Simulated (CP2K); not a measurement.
# BH2O2F (SMILES OB(O)F) at GFN2-xTB, part 2 of 2

CP2K 2026.2. Earlier steps stand in the parts before.

## (3) The doublet anion at the same level

molecule.inp

```
&GLOBAL
    PROJECT_NAME molecule
    RUN_TYPE ENERGY
    PRINT_LEVEL MEDIUM
&END GLOBAL

&FORCE_EVAL
    METHOD QUICKSTEP
    &DFT
        CHARGE -1
        MULTIPLICITY 2
        UKS T
        &QS
            METHOD XTB
            EPS_DEFAULT 1.0E-10
            &XTB
                GFN_TYPE TBLITE
                &TBLITE
                    METHOD GFN2
                &END TBLITE
                CHECK_ATOMIC_CHARGES F
            &END XTB
        &END QS
        &POISSON
            PERIODIC NONE
            POISSON_SOLVER ANALYTIC
        &END POISSON
        &SCF
            SCF_GUESS ATOMIC
            EPS_SCF 1.0E-06
            MAX_SCF 150
            ADDED_MOS 4
            &DIAGONALIZATION
                ALGORITHM STANDARD
            &END DIAGONALIZATION
            &MIXING
                METHOD DIRECT_P_MIXING
                ALPHA 0.4
            &END MIXING
            &SMEAR ON
                METHOD FERMI_DIRAC
                ELECTRONIC_TEMPERATURE [K] 300
                FIXED_MAGNETIC_MOMENT 1.0
            &END SMEAR
        &END SCF
        &PRINT
            &MOMENTS
                PERIODIC F
                REFERENCE COM
                MAX_MOMENT 1
            &END MOMENTS
            &MO ON
                ENERGIES T
                OCCUPATION_NUMBERS T
                NDIGITS 6
                &EACH
                    QS_SCF 0
                &END EACH
                ADD_LAST NUMERIC
            &END MO
            &HIRSHFELD OFF
            &END HIRSHFELD
        &END PRINT
    &END DFT
    &SUBSYS
        &CELL
            ABC 18.5 18.3 18
            PERIODIC NONE
        &END CELL
        &COORD
            O     -0.477500     0.971000    -0.208400
            B     -0.023800    -0.307500    -0.106500
            O      0.989400    -0.635200     0.726100
            F     -0.573100    -1.280600    -0.833200
            H     -1.198900     1.066100    -0.834300
            H      1.326000     0.122200     1.210000
        &END COORD
        &TOPOLOGY
            &CENTER_COORDINATES
            &END CENTER_COORDINATES
        &END TOPOLOGY
    &END SUBSYS
&END FORCE_EVAL
```

Run with:

```sh
$ OMP_NUM_THREADS=1 cp2k.psmp -i molecule.inp > molecule.out 2>&1
```

The log of the run:

```text
CP2K| version string:                                       CP2K version 2026.2
 CP2K| Input file name                                              molecule.inp

 GLOBAL| Basis set file name                                           BASIS_SET
 GLOBAL| Potential file name                                           POTENTIAL
 GLOBAL| Coordinate file name                                      __STD_INPUT__
 GLOBAL| Method name                                                        CP2K
 GLOBAL| Project name                                                   molecule
 GLOBAL| Run type                                                         ENERGY
 GLOBAL| FFT library                                                       FFTW3
 GLOBAL| Diagonalization library                                       ScaLAPACK
 GLOBAL| Global print level                                               MEDIUM
 GLOBAL| Total number of message passing processes                             1
 GLOBAL| Number of threads for this process                                    1
 GLOBAL| CPU model name                                                  UNKNOWN

 CELL| Volume [angstrom^3]:                                          6093.900000
 CELL| Vector a [angstrom]:      18.500     0.000     0.000   |a| =    18.500000
 CELL| Vector b [angstrom]:       0.000    18.300     0.000   |b| =    18.300000
 CELL| Vector c [angstrom]:       0.000     0.000    18.000   |c| =    18.000000
 CELL| Angle (b,c), alpha [degree]:                                    90.000000
 CELL| Angle (a,c), beta  [degree]:                                    90.000000
 CELL| Angle (a,b), gamma [degree]:                                    90.000000
 CELL| Numerically orthorhombic:                                             YES
 CELL| Periodicity                                                          NONE

 GENERATE|  Preliminary Number of Bonds generated:                             0
 GENERATE|  Achieved consistency in connectivity generation.

                  #####   #####        #     #   #     #       #
                 #     # #     #      #    ##### #     #   # #####  ####
                 #     # #           #       #   ###   #       #   #    #
                 #     #  #####     #        #   #  #  #   #   #   ######
                 #   # #       #   #         #   #   # #   #   #   #
                 #    #  #     #  #          #   #  #  # # #   #    #   #
                  #### #  #####  #           #   ###   ##  #   #     ###

                                   GFN2-xTB
                                 Version 0.0

 xTB| Parameter file                                             xTB1_parameters
 xTB| Basis expansion STO-NG                                                   6
 xTB| Basis expansion STO-NG for Hydrogen                                      4
 xTB| Repulsive pair potential accuracy                               0.1000E-09
 xTB| Repulsive enhancement factor                                      0.000000
 xTB| Halogen interaction potential                                            T
 xTB| Halogen interaction potential cutoff radius                         20.000
 xTB| Nonbonded interactions                                                   F
 xTB| vdW potential type:                                              DFTD3(BJ)
 xTB| D3 Dispersion: Parameter                                         dftd3.dat
 xTB| Huckel constants ks kp kd                        1.850     2.250     2.000
 xTB| Huckel constants ksp k2sh                                  2.080     2.850
 xTB| Mataga-Nishimoto exponent                                            2.000
 xTB| Repulsion potential exponent                                         1.500
 xTB| Coordination number scaling kcn(s) kcn(p) kc     0.006    -0.003    -0.005
 xTB| Electronegativity scaling                                           -0.007
 xTB| Halogen potential scaling kxr kx2                          1.300     0.440
 xTB| SCC mixer:                                                       AUTO
 xTB| tblite accuracy:                                                 1.000E+00
 xTB| tblite SCC mixer damping:                                            0.400
 xTB| tblite SCC mixer iterations:                                           250
 xTB| tblite SCC mixer memory:                                               250
 xTB| tblite SCC mixer solver:                                         GVD
 xTB| tblite SCC mixer omega0:                                         1.000E-02
 xTB| tblite SCC mixer min weight:                                     1.000E+00
 xTB| tblite SCC mixer max weight:                                     1.000E+05
 xTB| tblite SCC mixer weight factor:                                  1.000E-02

 ATOMIC KIND INFORMATION

  1. Atomic kind: O                                     Number of atoms:       2

     Orbital Basis Set                                                 O _STO-4G

       Number of orbital shell sets:                                           2
       Number of orbital shells:                                               2
       Number of primitive Cartesian functions:                                8
       Number of Cartesian basis functions:                                    4
       Number of spherical basis functions:                                    4
       Norm type:                                                              3

     AE Potential information for                                         Oxygen
       Gaussian exponent of the core charge distribution:               3.753049
       Electronic configuration (s p d ...):                       2   4   0   0

[... 107 lines left out ...]
 Extrapolation method: initial_guess

 Spin 1

 Number of electrons:                                                         13
 Number of occupied orbitals:                                                 13
 Number of molecular orbitals:                                                18

 Spin 2

 Number of electrons:                                                         12
 Number of occupied orbitals:                                                 12
 Number of molecular orbitals:                                                16

 Number of orbital functions:                                                 18
 Number of independent orbital functions:                                     18

 SCF WAVEFUNCTION OPTIMIZATION

  Step     Update method      Time    Convergence         Total energy    Change
  ------------------------------------------------------------------------------
     1 TBLite/Diag 0.40E+00    0.0     0.31851210       -15.0138361223 -1.50E+01
     2 TBLite/Diag 0.40E+00    0.0     0.22604268       -15.2380946602 -2.24E-01
     3 TBLite/Diag 0.40E+00    0.0     0.02358862       -15.2442370391 -6.14E-03
     4 TBLite/Diag 0.40E+00    0.0     0.00892546       -15.2444889275 -2.52E-04
     5 TBLite/Diag 0.40E+00    0.0     0.00231246       -15.2445015031 -1.26E-05
     6 TBLite/Diag 0.40E+00    0.0     0.00106821       -15.2445048356 -3.33E-06
     7 TBLite/Diag 0.40E+00    0.0     0.00023365       -15.2445054045 -5.69E-07
     8 TBLite/Diag 0.40E+00    0.0     0.00002434       -15.2445054146 -1.01E-08
     9 TBLite/Diag 0.40E+00    0.0     0.00002087       -15.2445054195 -4.89E-09
    10 TBLite/Diag 0.40E+00    0.0     0.00000208       -15.2445054195 -3.58E-11
    11 TBLite/Diag 0.40E+00    0.0     0.00000069       -15.2445054196 -1.01E-11

  *** SCF run converged in    11 steps ***

  Core Hamiltonian energy:                                    -15.57774491160836
  Repulsive potential energy:                                   0.07467088749793
  Electrostatic energy:                                         0.26925476728722
  Self-consistent dispersion energy:                           -0.00205868984516
  Non-self consistent dispersion energy:                        0.00000014036486
  Correction for halogen bonding:                               0.00000000000000
  Electronic entropic energy:                                  -0.00000000000000
  Fermi energy:                                                 0.24321454720502

  Total energy:                                               -15.24450541955322
  Total energy (extrapolated to T->0):                        -15.24450541955322

 MULLIKEN POPULATION ANALYSIS

 # Atom  Element  Kind  Atomic population (alpha,beta)   Net charge  Spin moment
      1   O          1           3.334135     3.302194    -0.636329     0.031941
      3   O          1           3.324410     3.289557    -0.613967     0.034853
      2   B          2           1.805615     0.873338     0.321047     0.932277
      4   F          3           3.749141     3.741001    -0.490142     0.008140
      5   H          4           0.394398     0.397843     0.207759    -0.003445
      6   H          4           0.392301     0.396066     0.211633    -0.003765
 # Total charge and spin        13.000000    12.000000    -1.000000

 TB_DIPOLE| Dipole type                                             non-periodic
 TB_DIPOLE| Ref. Point [Bohr]      17.27616931      16.86942233      16.40623028
 TB_DIPOLE| Moment [a.u.]          -0.08145533       0.41212369       0.02532193
 TB_DIPOLE| Moment [Debye]         -0.20703877       1.04751383       0.06436191
 TB_DIPOLE| Derivative [a.u.]       0.00000000       0.00000000       0.00000000

 MO| ALPHA EIGENVALUES AND OCCUPATION NUMBERS
 MO|
 MO|  Index      Eigenvalue [a.u.]        Eigenvalue [eV]             Occupation
 MO|      1              -0.501508             -13.646738               1.000000
 MO|      2              -0.425107             -11.567757               1.000000
 MO|      3              -0.419925             -11.426728               1.000000
[... 14 lines of this table left out ...]
 MO|     18               0.873510              23.769411               0.000000
 MO| Sum:                                                              13.000000
 MO| E(Fermi):            0.300768 a.u.          8.184307 eV
 MO| Band gap:            0.145904 a.u.          3.970252 eV

 MO| BETA EIGENVALUES AND OCCUPATION NUMBERS
 MO|
 MO|  Index      Eigenvalue [a.u.]        Eigenvalue [eV]             Occupation
 MO|      1              -0.497155             -13.528285               1.000000
 MO|      2              -0.421999             -11.483184               1.000000
 MO|      3              -0.416577             -11.335629               1.000000
[... 12 lines of this table left out ...]
 MO|     16               0.637195              17.338947               0.000000
 MO| Sum:                                                              12.000000
 MO| E(Fermi):            0.185661 a.u.          5.052101 eV
 MO| Band gap:            0.401850 a.u.         10.934899 eV

 ENERGY| Total FORCE_EVAL ( QS ) energy [hartree]            -15.244505419553221

 MEMORY| Estimated peak process memory [MiB]                                 139

 -------------------------------------------------------------------------------
 ----                             MULTIGRID INFO                            ----
 -------------------------------------------------------------------------------
 total grid count     :           756              cutoff [a.u.]            1.00

 -------------------------------------------------------------------------------
 -                                                                             -
 -                                T I M I N G                                  -
 -                                                                             -
 -------------------------------------------------------------------------------
 SUBROUTINE                       CALLS  ASD         SELF TIME        TOTAL TIME
                                MAXIMUM       AVERAGE  MAXIMUM  AVERAGE  MAXIMUM
 CP2K                                 1  1.0    0.002    0.002    0.030    0.030
 qs_energies                          1  2.0    0.000    0.000    0.024    0.024
 scf_env_do_scf                       1  3.0    0.000    0.000    0.021    0.021
 scf_env_do_scf_inner_loop           11  4.0    0.002    0.002    0.021    0.021
 qs_scf_new_mos                      11  5.0    0.000    0.000    0.016    0.016
 calculate_dm_sparse                 24  6.0    0.000    0.000    0.010    0.010
 cp_dbcsr_plus_fm_fm_t               24  7.0    0.000    0.000    0.010    0.010
 dbcsr_multiply_generic              24  8.0    0.000    0.000    0.007    0.007
 make_m2s                            48  9.0    0.000    0.000    0.004    0.004
 copy_dbcsr_to_fm                    44  6.4    0.000    0.000    0.003    0.003
 qs_diis_b_step                      10  6.0    0.000    0.000    0.003    0.003
 dbcsr_complete_redistribute         91  8.2    0.001    0.001    0.003    0.003
 qs_init_subsys                       1  2.0    0.001    0.001    0.003    0.003
 qs_ks_update_qs_env                 11  5.0    0.000    0.000    0.002    0.002
 rebuild_ks_matrix                   11  6.0    0.000    0.000    0.002    0.002
 -------------------------------------------------------------------------------

 -------------------------------------------------------------------------------
```

Wall time 0.22 s (1 thread of Arm Neoverse V2, shared host).

## (4) What came out

The summary covers parts 1 to 2.

Level: GFN2-xTB.

```
                                                 quantity         value
                             singlet BH2O2F: total energy  -15.25590 Eh
singlet BH2O2F: dipole moment (from atomic charges alone)        2.05 D
                              singlet BH2O2F: HOMO energy     -13.11 eV
                              singlet BH2O2F: LUMO energy      -4.40 eV
                            singlet BH2O2F: HOMO–LUMO gap       8.70 eV
                        singlet BH2O2F: dispersion energy  -4.40 kJ/mol
                              doublet anion: total energy  -15.24451 Eh
        doublet anion: HOMO energy (highest over α and β)       5.11 eV
         doublet anion: LUMO energy (lowest over α and β)       5.95 eV
                         doublet anion: dispersion energy  -5.40 kJ/mol
        vertical electron affinity (to the doublet anion)     -0.310 eV
```

The anion lies 0.31 eV (29.9 kJ/mol) above the neutral: the electron isn't bound at this level. The dipole (singlet BH2O2F) comes from point charges on the atoms alone, without atomic dipoles, so it is partial. The HOMO (doublet anion) lies at positive energy, 5.11 eV: the electron is unbound at this level or held by a compact basis; values depend on the basis.
